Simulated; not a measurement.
# ZrTiO4: the cell at several levels of theory

How does the equilibrium cell of ZrTiO4 built on the tetragonal host prototype depend on the functional? It is relaxed with PBE, r2SCAN and PBEsol. This is a trial cell built on a prototype, not taken from a measured structure, and it needn't be the compound's ground state.

Code: an electronic-structure code. PAW datasets, plane waves, zero pressure. No spin polarisation. The prototype was imposed, so other structures may be more stable.

## Step 1: The structure to begin with

Space group P-4m2 (No. 115), tetragonal; conventional cell a = 3.527 Å, c = 5.118 Å, 10.61 Å³ an atom. Near Zr stand 4 O at 2.03 Å; near Ti stand 4 O at 2.03 Å; near O stand 2 Ti at 2.03 Å; near O stand 2 Zr at 2.03 Å.

Coordinates:

```cif
data_structure
_symmetry_space_group_name_H-M 'P 1'
_symmetry_Int_Tables_number 1
_cell_length_a 3.5265
_cell_length_b 3.5265
_cell_length_c 5.1183
_cell_angle_alpha 90.000
_cell_angle_beta 90.000
_cell_angle_gamma 90.000
_cell_volume 63.65
loop_
_atom_site_label
_atom_site_type_symbol
_atom_site_fract_x
_atom_site_fract_y
_atom_site_fract_z
_atom_site_occupancy
Zr1 Zr 0.00000 0.00000 0.00000 1
Ti1 Ti 0.50000 0.50000 0.50000 1
O1 O 0.50000 0.00000 0.30177 1
O2 O 0.50000 0.00000 0.80177 1
O3 O 0.00000 0.50000 0.69823 1
O4 O 0.00000 0.50000 0.19823 1
```

## Step 2: Relaxation with PBE

File input.yaml:

```yaml
crystal:
  lattice:
    - [3.52652865, 0.0, 0.0]
    - [0.0, 3.52652865, 0.0]
    - [0.0, 0.0, 5.11827785]
  atoms:
    - { symbol: Zr, position: [0.0, 0.0, 0.0] }
    - { symbol: Ti, position: [0.5, 0.5, 0.5] }
    - { symbol: O, position: [0.5, 0.0, 0.30177491] }
    - { symbol: O, position: [0.5, 0.0, 0.80177491] }
    - { symbol: O, position: [0.0, 0.5, 0.69822509] }
    - { symbol: O, position: [0.0, 0.5, 0.19822509] }
kpoints:
  mp_grid: { grid: [6, 6, 4] }
hamiltonian:
  xc: pbe
scf:
  occupations: { method: fermi_dirac, width: 0.02 }
relax:
  f_tol: 0.005
  cell: {}
output:
  write_density: true
  write_potential: true
  elf: true
  volumetric_format: npy
```

The run is started by

```
dft run input.yaml --threads 4 --pin off --max-ram 6451MiB --backend cpu --events-out ev --progress --plain --runs-dir out
```

The log of the run:

```text
Warning: RAYON_NUM_THREADS=4 ignored (pool sized by the plan → 4); use --threads N
Engine: dft, x86_64-unknown-linux-gnu
Pseudopotentials: kind: paw
Pseudopotential: Zr, paw, valence charge 12, recommended cutoff 420 eV (normal), Zr.paw
Pseudopotential: Ti, paw, valence charge 12, recommended cutoff 420 eV (normal), Ti.paw
Pseudopotential: O, paw, valence charge 6, recommended cutoff 420 eV (normal), O.paw
Functional definition: PBE
  parameter kappa = 0.804
  parameter beta = 0.06672455060314922
  exchange = pbe_x(kappa = kappa, mu = beta*pi^2/3)
  correlation = pbe_c(beta = beta)
Crystal: 6 atoms, lattice volume = 63.653 Å³
Basis set: ecut = 420 eV, 1253 PW (Γ), exchange–correlation on 48×48×72 points (8 copies of the dense FFT grid, shifted against one another)
Bands: 30, of which v1, the nominal top of the filled ones, is band 24 counted from 1 (23 counted from 0)
Symmetry: 8 space group operations
Space group: P-4m2 (ITA 115), of the structure as read, at distance tolerance 4.0e-5 Å
k-points: 30 of 144 (time reversal used)
Non-local potential: Zr, projectors of the file, l = 0: 3, l = 1: 2, l = 2: 2, l = 3: 2
Non-local potential: Ti, projectors of the file, l = 0: 3, l = 1: 2, l = 2: 3, l = 3: 1
Non-local potential: O, projectors of the file, l = 0: 2, l = 1: 2, l = 2: 1
PAW form: soft (Blöchl's): semilocal exchange-correlation on the pseudo side does not see the compensation charge
PAW one-centre angular grid: Zr, 590 points (default); XC on 64 Gauss nodes
PAW one-centre angular grid: Ti, 590 points (default); XC on 64 Gauss nodes
PAW one-centre angular grid: O, 110 points (default); XC on 64 Gauss nodes
Initial density: superposition of atomic densities (neutral atoms: chi_scale 0, normalization atom), corrected by the library's trained network
Initial wavefunctions: pseudopotential atomic-orbital guess
Functional: x = pbe(κ = 0.804, μ = 0.2195149727645171), c = pbe(β = 0.06672455060314922)
SCF iter   1: F=—  HF=-8961.690014 eV  |F-HF|=—  |Δ(HF+E_count)|=         —  Δρ=5.88e-3  dr2=2.87e-2  ethr=1.77e-3  ⟨swp⟩=5.9  Hψ=3678  notcnv=0
preconditioner: auto → Resta (q_TF=auto, 2.603 Å⁻¹)  ε∞=6.1  [insulator: Δε(μ)=1.994 eV  Ē_g=12.684 eV  σ=0.020 eV  W_gap=1.00  n_scr=20 (ndim 8)  ℏωp=28.7 eV  f_vac=0.020  D(μ)=0.00/eV (n_scr^D=0)  ε∞_Penn≈6.1]
SCF iter   2: F=—  HF=-8961.688784 eV  |F-HF|=—  |Δ(HF+E_count)|=   1.23e-3  Δρ=4.50e-3  dr2=1.07e-2  ethr=5.99e-5  ⟨swp⟩=2.2  Hψ=1442  notcnv=0  defer=36
SCF iter   3: F=—  HF=-8961.687490 eV  |F-HF|=—  |Δ(HF+E_count)|=   1.29e-3  Δρ=1.70e-3  dr2=1.40e-3  ethr=2.23e-5  ⟨swp⟩=2.4  Hψ=1439  notcnv=0  defer=37
SCF iter   4: F=—  HF=-8961.687716 eV  |F-HF|=—  |Δ(HF+E_count)|=   2.26e-4  Δρ=5.08e-4  dr2=1.89e-4  ethr=2.92e-6  ⟨swp⟩=2.0  Hψ=1331  notcnv=0  defer=37
SCF iter   5: F=—  HF=-8961.687742 eV  |F-HF|=—  |Δ(HF+E_count)|=   2.61e-5  Δρ=1.91e-4  dr2=3.31e-5  ethr=3.94e-7  ⟨swp⟩=2.0  Hψ=1215  notcnv=0  defer=37
SCF iter   6: F=—  HF=-8961.687551 eV  |F-HF|=—  |Δ(HF+E_count)|=   1.91e-4  Δρ=1.10e-4  dr2=8.98e-6  ethr=6.89e-8  ⟨swp⟩=2.0  Hψ=1250  notcnv=0  defer=37
SCF iter   7: F=—  HF=-8961.687552 eV  |F-HF|=—  |Δ(HF+E_count)|=   1.58e-6  Δρ=3.26e-5  dr2=5.68e-7  ethr=1.87e-8  ⟨swp⟩=2.0  Hψ=1230  notcnv=0  defer=37
SCF iter   8: F=-8961.687553 eV  HF=-8961.687553 eV  |F-HF|=2.52e-8  |Δ(HF+E_count)|=   7.48e-7  Δρ=5.51e-6  dr2=1.47e-8  ethr=2.08e-10  ⟨swp⟩=8.3  Hψ=5552  notcnv=0
SCF 1 converged in 8 iterations: F = -8961.687553 eV  dr2 = 1.47e-8
relax step   1: F+E_penalty+E_count = -8961.68755310 eV  Δ(F+E_penalty+E_count) = +0.000e0 eV  max|allowed force component| = 1.620e0 eV/Å  Δτ_max = 0.0000 Å  P = +0.160 GPa  Ω = 63.653 Å³  (8 SCF iters, dr2 threshold 1.00e-7 eV, accepted)
Crystal: 6 atoms, lattice volume = 64.134 Å³
Initial density: handed on by an earlier stage of this run
Initial wavefunctions: those handed on with the density
iter 1 solved again at ethr=7.18e-5 eV; its pass at ethr=3.10e-3 eV (dr2=3.45e-2 eV) is discarded
SCF iter   1: F=—  HF=-8961.850951 eV  |F-HF|=—  |Δ(HF+E_count)|=         —  Δρ=6.48e-3  dr2=3.37e-2  ethr=7.18e-5  ⟨swp⟩=1.1  Hψ=4331  notcnv=0
preconditioner: auto → Resta (q_TF=auto, 2.600 Å⁻¹)  ε∞=5.9  [insulator: Δε(μ)=2.152 eV  Ē_g=12.896 eV  σ=0.020 eV  W_gap=1.00  n_scr=20 (ndim 8)  ℏωp=28.6 eV  f_vac=0.022  D(μ)=0.00/eV (n_scr^D=0)  ε∞_Penn≈5.9]
SCF iter   2: F=—  HF=-8961.847339 eV  |F-HF|=—  |Δ(HF+E_count)|=   3.61e-3  Δρ=3.64e-3  dr2=6.21e-3  ethr=7.02e-5  ⟨swp⟩=2.8  Hψ=1422  notcnv=0
SCF iter   3: F=—  HF=-8961.847009 eV  |F-HF|=—  |Δ(HF+E_count)|=   3.31e-4  Δρ=2.20e-3  dr2=3.15e-3  ethr=1.29e-5  ⟨swp⟩=2.1  Hψ=1462  notcnv=0
SCF iter   4: F=—  HF=-8961.846773 eV  |F-HF|=—  |Δ(HF+E_count)|=   2.36e-4  Δρ=6.76e-4  dr2=2.39e-4  ethr=6.57e-6  ⟨swp⟩=2.1  Hψ=1376  notcnv=0
SCF iter   5: F=—  HF=-8961.846770 eV  |F-HF|=—  |Δ(HF+E_count)|=   3.14e-6  Δρ=2.51e-4  dr2=3.34e-5  ethr=4.99e-7  ⟨swp⟩=2.1  Hψ=1245  notcnv=0
SCF iter   6: F=—  HF=-8961.846775 eV  |F-HF|=—  |Δ(HF+E_count)|=   5.30e-6  Δρ=9.33e-5  dr2=5.94e-6  ethr=6.96e-8  ⟨swp⟩=2.0  Hψ=1243  notcnv=0
SCF iter   7: F=-8961.846780 eV  HF=-8961.846779 eV  |F-HF|=5.67e-7  |Δ(HF+E_count)|=   3.95e-6  Δρ=2.85e-5  dr2=5.48e-7  ethr=1.25e-9  ⟨swp⟩=6.9  Hψ=6024  notcnv=0
SCF 2 converged in 7 iterations: F = -8961.846780 eV  dr2 = 5.48e-7
relax step   2: F+E_penalty+E_count = -8961.84677960 eV  Δ(F+E_penalty+E_count) = -1.592e-1 eV  max|allowed force component| = 6.129e-1 eV/Å  Δτ_max = 0.0901 Å  P = -2.437 GPa  Ω = 64.134 Å³  energy of the carried Pulay correction = -2.381e-3 eV  (7 SCF iters, dr2 threshold 6.00e-7 eV, accepted)
Crystal: 6 atoms, lattice volume = 64.015 Å³
Basis set: ecut = 420 eV, 1269 PW (Γ), exchange–correlation on 48×48×72 points (8 copies of the dense FFT grid, shifted against one another)
iter 1 solved again at ethr=6.83e-6 eV; its pass at ethr=3.10e-3 eV (dr2=3.28e-3 eV) is discarded
SCF iter   1: F=—  HF=-8961.881063 eV  |F-HF|=—  |Δ(HF+E_count)|=         —  Δρ=2.52e-3  dr2=3.32e-3  ethr=6.83e-6  ⟨swp⟩=1.9  Hψ=5086  notcnv=0
preconditioner: auto → Resta (q_TF=auto, 2.600 Å⁻¹)  ε∞=5.8  [insulator: Δε(μ)=2.281 eV  Ē_g=13.012 eV  σ=0.020 eV  W_gap=1.00  n_scr=20 (ndim 8)  ℏωp=28.6 eV  f_vac=0.019  D(μ)=0.00/eV (n_scr^D=0)  ε∞_Penn≈5.8]
SCF iter   2: F=—  HF=-8961.880539 eV  |F-HF|=—  |Δ(HF+E_count)|=   5.24e-4  Δρ=1.43e-3  dr2=1.03e-3  ethr=6.83e-6  ⟨swp⟩=1.4  Hψ=946  notcnv=0
SCF iter   3: F=—  HF=-8961.880449 eV  |F-HF|=—  |Δ(HF+E_count)|=   9.05e-5  Δρ=8.47e-4  dr2=4.50e-4  ethr=2.14e-6  ⟨swp⟩=2.0  Hψ=1437  notcnv=0
SCF iter   4: F=—  HF=-8961.880328 eV  |F-HF|=—  |Δ(HF+E_count)|=   1.21e-4  Δρ=2.22e-4  dr2=2.71e-5  ethr=9.38e-7  ⟨swp⟩=2.0  Hψ=1404  notcnv=0
SCF iter   5: F=—  HF=-8961.880329 eV  |F-HF|=—  |Δ(HF+E_count)|=   9.80e-7  Δρ=1.18e-4  dr2=7.00e-6  ethr=5.65e-8  ⟨swp⟩=2.0  Hψ=1242  notcnv=0
SCF iter   6: F=-8961.880329 eV  HF=-8961.880329 eV  |F-HF|=2.45e-7  |Δ(HF+E_count)|=   7.90e-8  Δρ=2.81e-5  dr2=3.97e-7  ethr=1.25e-9  ⟨swp⟩=7.4  Hψ=5865  notcnv=0
SCF 3 converged in 6 iterations: F = -8961.880329 eV  dr2 = 3.97e-7
relax step   3: F+E_penalty+E_count = -8961.88032907 eV  Δ(F+E_penalty+E_count) = -3.355e-2 eV  max|allowed force component| = 4.304e-1 eV/Å  Δτ_max = 0.0193 Å  P = -0.928 GPa  Ω = 64.015 Å³  energy of the carried Pulay correction = -1.796e-3 eV  (6 SCF iters, dr2 threshold 6.00e-7 eV, accepted)
[... from here on, the SCF cycles and remarks between the steps are left out ...]
relax step   4: F+E_penalty+E_count = -8961.91827840 eV  Δ(F+E_penalty+E_count) = -3.795e-2 eV  max|allowed force component| = 1.517e-1 eV/Å  Δτ_max = 0.0546 Å  P = +1.465 GPa  Ω = 64.246 Å³  energy of the carried Pulay correction = -2.933e-3 eV  (7 SCF iters, dr2 threshold 6.00e-7 eV, accepted)
relax step   5: F+E_penalty+E_count = -8961.92043391 eV  Δ(F+E_penalty+E_count) = -2.156e-3 eV  max|allowed force component| = 6.675e-2 eV/Å  Δτ_max = 0.0234 Å  P = -0.083 GPa  Ω = 65.084 Å³  energy of the carried Pulay correction = -7.038e-3 eV  (7 SCF iters, dr2 threshold 6.00e-7 eV, accepted)
relax step   6: F+E_penalty+E_count = -8961.92137152 eV  Δ(F+E_penalty+E_count) = -9.376e-4 eV  max|allowed force component| = 9.128e-3 eV/Å  Δτ_max = 0.0029 Å  P = +0.127 GPa  Ω = 64.995 Å³  energy of the carried Pulay correction = -6.602e-3 eV  (5 SCF iters, dr2 threshold 6.00e-7 eV, accepted)
relax step   7: F+E_penalty+E_count = -8961.92128063 eV  Δ(F+E_penalty+E_count) = +9.090e-5 eV  max|allowed force component| = 1.653e-3 eV/Å  Δτ_max = 0.0011 Å  P = -0.022 GPa  Ω = 65.018 Å³  energy of the carried Pulay correction = -6.717e-3 eV  (4 SCF iters, dr2 threshold 6.09e-8 eV, accepted)
relax step   8: F+E_penalty+E_count = -8961.93088105 eV  Δ(F+E_penalty+E_count) = -9.600e-3 eV  max|allowed force component| = 1.924e-3 eV/Å  Δτ_max = 0.0000 Å  P = +0.231 GPa  Ω = 65.018 Å³  stress off target by 5.29e-1 GPa  SCF on the basis re-selected at this cell (its energy is not comparable with the rows above)  (7 SCF iters)
relax step   9: F+E_penalty+E_count = -8961.93044580 eV  Δ(F+E_penalty+E_count) = +4.352e-4 eV  max|allowed force component| = 4.978e-3 eV/Å  Δτ_max = 0.0035 Å  P = +0.005 GPa  Ω = 65.164 Å³  energy of the carried Pulay correction = -7.253e-4 eV  (5 SCF iters, dr2 threshold 6.00e-7 eV, accepted)
relax step  10: F+E_penalty+E_count = -8961.93140294 eV  Δ(F+E_penalty+E_count) = -9.571e-4 eV  max|allowed force component| = 5.197e-3 eV/Å  Δτ_max = 0.0000 Å  P = +0.026 GPa  Ω = 65.164 Å³  stress off target by 3.00e-2 GPa  SCF on the basis re-selected at this cell (its energy is not comparable with the rows above)  (7 SCF iters)
relax step  11: F+E_penalty+E_count = -8961.93140346 eV  Δ(F+E_penalty+E_count) = -5.172e-7 eV  max|allowed force component| = 3.626e-3 eV/Å  Δτ_max = 0.0008 Å  P = +0.071 GPa  Ω = 65.164 Å³  (6 SCF iters, dr2 threshold 1.69e-9 eV, accepted)
relax step  12: F+E_penalty+E_count = -8961.93129310 eV  Δ(F+E_penalty+E_count) = +1.104e-4 eV  max|allowed force component| = 1.027e-4 eV/Å  Δτ_max = 0.0001 Å  P = +0.001 GPa  Ω = 65.188 Å³  energy of the carried Pulay correction = -1.165e-4 eV  (5 SCF iters, dr2 threshold 2.31e-8 eV, accepted)
iter 1 solved again at ethr=2.55e-8 eV; its pass at ethr=3.10e-3 eV (dr2=1.22e-5 eV) is discarded
SCF iter   1: F=—  HF=-8961.931486 eV  |F-HF|=—  |Δ(HF+E_count)|=         —  Δρ=2.68e-5  dr2=2.49e-8  ethr=2.55e-8  ⟨swp⟩=3.0  Hψ=6382  notcnv=0
preconditioner: auto → Resta (q_TF=auto, 2.593 Å⁻¹)  ε∞=5.7  [insulator: Δε(μ)=2.406 eV  Ē_g=13.053 eV  σ=0.020 eV  W_gap=1.00  n_scr=20 (ndim 8)  ℏωp=28.4 eV  f_vac=0.016  D(μ)=0.00/eV (n_scr^D=0)  ε∞_Penn≈5.7]
SCF iter   2: F=—  HF=-8961.931371 eV  |F-HF|=—  |Δ(HF+E_count)|=   1.15e-4  Δρ=1.37e-5  dr2=1.10e-8  ethr=5.19e-11  ⟨swp⟩=2.5  Hψ=1649  notcnv=0
SCF iter   3: F=—  HF=-8961.931372 eV  |F-HF|=—  |Δ(HF+E_count)|=   8.92e-7  Δρ=7.18e-6  dr2=2.51e-9  ethr=2.30e-11  ⟨swp⟩=2.0  Hψ=1256  notcnv=0
SCF iter   4: F=—  HF=-8961.931372 eV  |F-HF|=—  |Δ(HF+E_count)|=   2.85e-7  Δρ=3.12e-6  dr2=1.17e-9  ethr=5.22e-12  ⟨swp⟩=2.1  Hψ=1233  notcnv=0
SCF iter   5: F=—  HF=-8961.931372 eV  |F-HF|=—  |Δ(HF+E_count)|=   5.89e-8  Δρ=9.46e-7  dr2=4.64e-10  ethr=2.44e-12  ⟨swp⟩=2.0  Hψ=1271  notcnv=0
SCF iter   6: F=—  HF=-8961.931372 eV  |F-HF|=—  |Δ(HF+E_count)|=  8.75e-10  Δρ=5.32e-7  dr2=8.17e-11  ethr=1.00e-12  ⟨swp⟩=2.5  Hψ=1204  notcnv=0
SCF iter   7: F=-8961.931372 eV  HF=-8961.931372 eV  |F-HF|=1.46e-11  |Δ(HF+E_count)|=  5.89e-10  Δρ=6.79e-8  dr2=1.86e-12  ethr=1.00e-12  ⟨swp⟩=5.3  Hψ=3657  notcnv=0
SCF 13 converged in 7 iterations: F = -8961.931372 eV  dr2 = 1.86e-12
relax step  13: F+E_penalty+E_count = -8961.93137247 eV  Δ(F+E_penalty+E_count) = -7.937e-5 eV  max|allowed force component| = 1.107e-4 eV/Å  Δτ_max = 0.0000 Å  P = +0.002 GPa  Ω = 65.188 Å³  stress off target by 4.36e-3 GPa  SCF on the basis re-selected at this cell (its energy is not comparable with the rows above)  (7 SCF iters)
basis re-selected at this cell: Δ(F+E_penalty+E_count) = -7.937e-5 eV, ΔP = +0.001 GPa vs the last step (what re-selecting the basis moved, of the pressure what is left beyond the Pulay correction that the steps carried, after the strain that the cell walked since its last selection, with what the two solves' SCF thresholds leave and, on support functions, any second-order correction that the steps lacked; it is no measure of the basis error at this ecutwfc). This SCF's stress stands 4.36e-3 GPa from its target on what of the cell is left free (relax.cell.stress_tol is 5.00e-2 GPa) and its largest allowed force component is 1.11e-4 eV/Å (relax.f_tol is 5.00e-3 eV/Å): within both
SCF converged after 7 iterations
Free energy (F): -8961.931372 eV
Harris-Foulkes:  -8961.931372 eV  (|F-HF|=1.46e-11)
Internal energy: -8961.931372 eV  (E = F + TS)
E sigma→0 (E₀):  -8961.931372 eV
Fermi energy:    11.304043 eV
--- Per-component energies (eV) ---
  E_band       = -260.145554
  E_kinetic    = 1308.851128
  E_local      = -2641.149643  (includes V_loc(G=0)·N_el)
  E_nonlocal   = 270.725917
  E_hartree    = 941.474907
  E_xc         = -557.658219
  E_vxc        = -693.922909  (∫ρ·V_xc dr)
  E_paw        = -4629.638831  (= ΣΔE_a)
  E_vpaw       = -387.609965  (= ΣTr[D̂ρ^β])
  E_aug_tail   = 0.010065  (compensation charges beyond the density's cutoff)
  E_ewald      = -3654.546697
  E_smearing   = -0.000000  (= −TS)
  E_closure    = 0.000000  (closes the sum)
  Σ components = -8961.931372   (vs F -8961.931372, Δ=0.00e0)
--- Forces (eV/Å), atoms counted from 1 ---
  atom   1  Zr     0.00000000     0.00000000     0.00000000
  atom   2  Ti     0.00000000     0.00000000    -0.00000000
  atom   3  O      0.00000000     0.00000000    -0.00000622
  atom   4  O     -0.00000000    -0.00000000     0.00011065
  atom   5  O      0.00000000     0.00000000     0.00000622
  atom   6  O     -0.00000000    -0.00000000    -0.00011065
  max |Σ_I F_I| component: 2.20e-16 eV/Å
--- Stress (GPa, compression-positive) ---
        0.001405       0.000000      -0.000000
        0.000000       0.001405      -0.000000
       -0.000000      -0.000000       0.004359
  P = ⅓ Tr σ = 0.0024 GPa (0.024 kbar)
--- Band table (eV; the first three rows and the last of 30) ---
  k-point 0: bands = ["-46.6305", "-37.1296", "-22.9118", "-22.7562", "-22.7562", "-15.4619", "-15.1518", "-15.1518", "-7.6194", "-6.2159", "-6.0160", "-5.5121", "5.4839", "5.5925", "5.8577", "5.8577", "7.5080", "7.5080", "8.4330", "8.4330", "8.6431", "9.8077", "10.0459", "10.0459", "12.4981", "13.4398", "14.9885", "15.0169", "15.2886", "15.2886"]
  k-point 1: bands = ["-46.6305", "-37.1296", "-22.9113", "-22.7561", "-22.7561", "-15.4703", "-15.1519", "-15.1519", "-7.4161", "-6.3389", "-6.0734", "-5.5913", "5.7956", "5.9556", "5.9556", "6.1770", "7.1066", "7.1066", "8.0508", "8.7877", "8.7877", "9.0525", "10.0694", "10.0694", "12.5136", "13.4703", "14.9587", "15.2071", "15.2554", "15.2554"]
  k-point 2: bands = ["-46.6304", "-37.1296", "-22.9109", "-22.7561", "-22.7561", "-15.4787", "-15.1520", "-15.1520", "-6.9130", "-6.8891", "-5.9064", "-5.7666", "6.1109", "6.1109", "6.6523", "6.7551", "6.7551", "6.9560", "7.3685", "7.6996", "9.0366", "9.0366", "10.0921", "10.0921", "12.5295", "13.5129", "14.9287", "15.2220", "15.2220", "15.3893"]
  k-point 29: bands = ["-46.6201", "-37.0821", "-22.8790", "-22.8679", "-22.8679", "-15.7159", "-15.7159", "-15.2150", "-6.2061", "-6.2061", "-5.4944", "-5.4944", "5.3780", "5.9098", "5.9331", "6.5324", "7.7730", "7.7730", "7.9065", "8.4496", "8.6873", "8.6873", "9.6663", "9.9906", "12.9390", "13.5450", "13.5450", "14.1352", "15.1666", "15.5121"]
--- Relaxed structure (10 steps of the walk, 10 accepted, 3 SCFs on fresh bases) ---
  F+E_penalty+E_count = -8961.93137247 eV   max|allowed force component| = 1.107e-4 eV/Å   (the final SCF, on the basis selected at the relaxed cell)
  cell:  # Å, volume = 65.1881 Å³
    - [3.5127754604866754, 8.505209378090941e-35, 5.868594470882751e-33]
    - [8.505209378090941e-35, 3.5127754604866754, 0.0]
    - [8.517468613490962e-33, 0.0, 5.282843138741603]
  atoms:
    - { symbol: Zr, position: [5.239398921079243e-34, 1.3044860022780591e-86, 2.2220030587959853e-19] }
    - { symbol: Ti, position: [0.49999999999999994, 0.49999999999999994, 0.5] }
    - { symbol: O, position: [0.49999999999999994, 1.9713651865204628e-68, 0.3357935207279198] }
    - { symbol: O, position: [0.49999999999999994, 4.768640452630742e-68, 0.8122688670893989] }
    - { symbol: O, position: [1.3482492337630652e-34, 0.49999999999999994, 0.6642064792720803] }
    - { symbol: O, position: [3.2596911854271506e-34, 0.49999999999999994, 0.1877311329106013] }
```

Run time: 20 s. Hardware: 4 threads of Intel Xeon Platinum 8259CL at 2.50GHz (Skylake/Cascade Lake), shared host; peak memory 0.45 GiB.

Step by step:

```tsv
step	energy change (meV/atom)	largest force (eV/Å)	pressure (GPa)	volume (Å³/atom)
1	0.0	1.6198	0.16	10.609
2	-26.5	0.6129	-2.44	10.689
3	-32.1	0.4304	-0.93	10.669
4	-38.5	0.1517	1.47	10.708
5	-38.8	0.0667	-0.08	10.847
6	-39.0	0.0091	0.13	10.832
7	-39.0	0.0017	-0.02	10.836
8	-40.6	0.0019	0.23	10.836
9	-40.5	0.0050	0.01	10.861
10	-40.6	0.0052	0.03	10.861
11	-40.6	0.0036	0.07	10.861
12	-40.6	0.0001	0.00	10.865
13	-40.6	0.0001	0.00	10.865
```

Steps 8, 10 solve the same cell on a plane-wave basis chosen anew, so the energy can jump there without a move.

The table lists every geometry solved, with passes on a fresh basis, whose energies don't compare exactly with the rows above.

|  | before | after | change |
| --- | --- | --- | --- |
| a (Å) | 3.527 | 3.513 | -0.39 % |
| c (Å) | 5.118 | 5.283 | +3.22 % |
| volume (Å³/atom) | 10.609 | 10.865 | +2.41 % |
| shortest distance (Å) | 2.034 | 1.959 | -3.71 % |
| space group | P-4m2 | P-4m2 | same |

Density in a lattice plane of the grid's cell (edges 3.51 and 5.28 Å, at 0.500 of the third edge), which holds Ti and O.

Ten even steps from '0' (0.03 e/Å³) to '9' (9.92 e/Å³):
```
0000000000000000
0000000000000000
0000000000000000
1100000000000001
3310000000000013
6531000000000135
7631000010000136
5421012343210124
1110025787520011
0000026999620000
0000025888520000
0000002444200000
0000000010000000
2110000000000011
5421000000000124
7631000000000136
6531000000000135
3210000000000012
1100000000000001
0000000000000000
```
Columns run along the first of these edges and rows up along the second, over one cell in 16 and 20 even steps from the bottom left corner. Atoms in the plane (fractional): Ti at (0.50, 0.50), O at (0.00, 0.66), O at (0.00, 0.19).

ELF in the same plane.

Ten even steps from ' ' (0.00) to '@' (0.82):
```
........                  ......
......                      ....
****==--..              ..--==**
@@@@%%**--..          ..--**%%@@
@@@@@@%%**::          ::**%%@@@@
++##@@@@**::          ::**@@@@##
--**@@@@**::::======::::**@@@@**
##%%@@%%==--++######++--==%%@@%%
@@@@@@++--++**==::==**++--++@@@@
****++::--****::  ::****--::++**
......  ::**%%++::++%%**::  ....
::....  ..==##%%##%%##==..  ....
####**--....--======--....--**##
@@@@@@%%==..          ..==%%@@@@
##%%@@@@##--..      ..--##@@@@%%
--**@@@@%%++..      ..++%%@@@@**
==**@@@@%%++::      ::++%%@@@@**
@@@@@@@@##==..      ..==##@@@@@@
@@@@%%##++::..      ..::++##%%@@
**++++--::..          ..::--++++
```
Columns run along the first of these edges and rows up along the second, over one cell in 16 and 20 even steps from the bottom left corner. Atoms in the plane (fractional): Ti at (0.50, 0.50), O at (0.00, 0.66), O at (0.00, 0.19).

Both are smooth fields of the valence electrons: close to the nuclei they are not physical.

Maxima of ELF outside the ion cores: 0.84 in the shell around O, 0.6 Å from O.

[end of part 1 of 3]
